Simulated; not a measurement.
# GeHSCl2F (SMILES [F][Ge]([SH])([Cl])[Cl]): HF/3-21G

Aim: the vertical singlet–triplet gap of GeHSCl2F at HF/3-21G, from 2 runs. 

Program for the calculation: unnamed code.

72 further runs of the same task are left out: 72 set aside as unsound or not needed. Runs told in other sessions of the task aren't counted.

## 1. The molecule

The species is GeHSCl2F (6 atoms), meant as a singlet with charge 0. SMILES: `[F][Ge]([SH])([Cl])[Cl]`. The coordinates come from a PBE0-D4/def2-TZVP relaxation. This is one conformer, not always the lowest.

Bond lengths: F1–Ge2 1.720 Å, Ge2–S3 2.181 Å, Ge2–Cl4 2.115 Å, Ge2–Cl5 2.121 Å, S3–H6 1.346 Å. Angles: F1–Ge2–S3 111.1°, F1–Ge2–Cl4 107.1°, F1–Ge2–Cl5 104.8°, S3–Ge2–Cl4 109.1°, S3–Ge2–Cl5 113.6°, Cl4–Ge2–Cl5 110.9°, Ge2–S3–H6 92.1°.

## 2. A single-point energy at HF/3-21G

Input file job.yaml:

```yaml
crystal:
  periodic: [false, false, false]
  atoms:
    - {symbol: F, position_ang: [1.026900, -1.407000, -0.691200]}
    - {symbol: Ge, position_ang: [-0.148100, -0.195600, -0.359900]}
    - {symbol: S, position_ang: [-0.244400, 0.240000, 1.774800]}
    - {symbol: Cl, position_ang: [-2.016500, -0.953000, -0.997700]}
    - {symbol: Cl, position_ang: [0.438900, 1.465300, -1.540500]}
    - {symbol: H, position_ang: [0.985300, 0.786300, 1.768500]}
basis:
  gaussian: {orbitals: 3-21G-spherical.json}
hamiltonian: {xc: hf}
accuracy: high
output: {orbitals: {seedname: orbitals}}
```

The basis set 3-21G is read from a file made from the Basis Set Exchange's data (not shown).

On the command line:

```bash
dft run job.yaml --threads 1 --pin off --max-ram 2610MiB --events-out events.jsonl --progress --plain --runs-dir runs
```

Output:

```text
Warning: RAYON_NUM_THREADS=1 ignored (pool sized by the plan → 1); use --threads N
Functional definition: HF
  name "HF"
  exchange = exact_x
  correlation = 0
1479 factors; integrals over basis functions are off by at most 7.1e-9 eV
mean field evaluation 1: about -94560.4261 eV, gradient 3.1e1 eV
mean field evaluation 2: about -94560.6273 eV, gradient 3.1e1 eV
mean field evaluation 4: about -94563.3400 eV, gradient 2.0e0 eV
mean field evaluation 8: about -94563.3659 eV, gradient 1.8e-1 eV
mean field evaluation 16: about -94563.3661 eV, gradient 1.3e-7 eV
mean field -94563.36610802 eV, -3475.1396071179 hartree, gradient 2.6e-8 eV, S^2 0.000000; 0 other end points of the search recorded, 0 dependent functions left out
reference -94563.36610802 eV, -3475.1396071179 hartree; 46, 46 occupied and 26, 26 virtual orbitals, 1479 factors
Total energy: -94563.36610802 eV, -3475.1396071179 hartree
```

It took 2.1 s on 1 thread of Arm Neoverse V2, shared host; peak memory 0.22 GiB.

## 3. The triplet, same level

Input file in.yaml:

```yaml
crystal:
  periodic: [false, false, false]
  atoms:
    - {symbol: F, position_ang: [1.026900, -1.407000, -0.691200]}
    - {symbol: Ge, position_ang: [-0.148100, -0.195600, -0.359900]}
    - {symbol: S, position_ang: [-0.244400, 0.240000, 1.774800]}
    - {symbol: Cl, position_ang: [-2.016500, -0.953000, -0.997700]}
    - {symbol: Cl, position_ang: [0.438900, 1.465300, -1.540500]}
    - {symbol: H, position_ang: [0.985300, 0.786300, 1.768500]}
basis:
  gaussian: {orbitals: 3-21G-spherical.json}
magnetization: {spin_polarized: true, initial_magnetization: 2}
hamiltonian: {xc: hf}
accuracy: high
output: {orbitals: {seedname: orbitals}}
```

The basis set 3-21G is read from a file made from the Basis Set Exchange's data (not shown).

On the command line:

```bash
dft run in.yaml --threads 1 --pin off --max-ram 2610MiB --events-out events.jsonl --progress --plain --runs-dir runs
```

Output:

```text
Warning: RAYON_NUM_THREADS=1 ignored (pool sized by the plan → 1); use --threads N
[... 4 set-up lines as earlier in the session ...]
1479 factors; integrals over basis functions are off by at most 7.1e-9 eV
mean field evaluation 1: about -94554.4690 eV, gradient 2.4e1 eV
mean field evaluation 2: about -94554.4954 eV, gradient 2.4e1 eV
mean field evaluation 4: about -94557.9080 eV, gradient 2.2e0 eV
mean field evaluation 8: about -94558.0611 eV, gradient 2.5e-1 eV
mean field evaluation 16: about -94558.0635 eV, gradient 1.6e-8 eV
mean field evaluation 32: about -94556.6918 eV, gradient 4.0e-1 eV
mean field evaluation 64: about -94555.9211 eV, gradient 2.5e0 eV
mean field evaluation 96: about -94556.8748 eV, gradient 1.2e-1 eV
mean field -94558.06347124 eV, -3474.9447388106 hartree, gradient 1.6e-8 eV, S^2 2.014447; 0 other end points of the search recorded, 0 dependent functions left out
reference -94558.06347124 eV, -3474.9447388106 hartree; 47, 45 occupied and 25, 27 virtual orbitals, 1479 factors
Total energy: -94558.06347124 eV, -3474.9447388106 hartree
```

It took 9.3 s on 1 thread of Arm Neoverse V2, shared host; peak memory 0.33 GiB.

## 4. Summary of results

Level: HF/3-21G.

| quantity | value |
| --- | --- |
| singlet: total energy | -3475.13961 Eh |
| singlet: HOMO energy | -12.13 eV |
| singlet: LUMO energy | 1.40 eV |
| singlet: HOMO–LUMO gap | 13.53 eV |
| triplet: total energy | -3474.94474 Eh |
| triplet: HOMO energy (highest over α and β) | -6.13 eV |
| triplet: LUMO energy (lowest over α and β) | -3.25 eV |
| triplet: ⟨S²⟩ | 2.014 |
| vertical energy of the triplet above the singlet | 5.303 eV |

What this shows: At this shape the triplet lies 5.30 eV (512 kJ/mol) above the singlet.
